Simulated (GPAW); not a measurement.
The system is WS.

```
CELL_PARAMETERS angstrom
3.00789 0.00000 0.00000
0.00000 3.00789 0.00000
0.00000 0.00000 3.00789
ATOMIC_POSITIONS crystal
W 0.50000 0.50000 0.50000
S 0.00000 0.00000 0.00000
```

The cell was built by a generator and needn't be a form met in nature.

- Program: GPAW 26.7.0
- Task: relaxation of cell and atoms
- Functional: PBEsol
- Potentials or basis: PAW data sets generated in the run's folder for this functional
- Cutoff: 600 eV
- Basis: pw
- k mesh: 9 × 9 × 9
- Occupations: fermi-dirac, width 0.05 eV
- Spin: no spin polarisation

At the start: pressure -7.9 GPa; volume 13.61 Å³/atom.

Problem. Where does the relaxation end?

Solution. Over 3 steps the energy falls by 10.3 meV/atom and the volume is 13.18 Å³/atom (-3.2 %); space group Pm-3m (No. 221, to 0.05 Å).

The path:
```csv
step,energy change (eV),largest force (eV/Å),pressure (GPa),volume (Å³)
1,0.0000,0.0000,-7.86,27.21
2,-0.0145,0.0000,-4.43,26.83
3,-0.0205,0.0000,0.20,26.35
```

Final structure:
```
W S
1.0
     2.97582    0.00000    0.00000
     0.00000    2.97582    0.00000
     0.00000    0.00000    2.97582
W S
1 1
Direct
  0.50000 0.50000 0.50000
  0.00000 0.00000 0.00000
```

Caveat: the real-space grid changes only in steps as the cell moves.

The PBEsol cell relaxation behind this (2 atoms in its input) took 47 s of wall time on one thread of Arm Neoverse V1. The host was shared, so the time is rough.
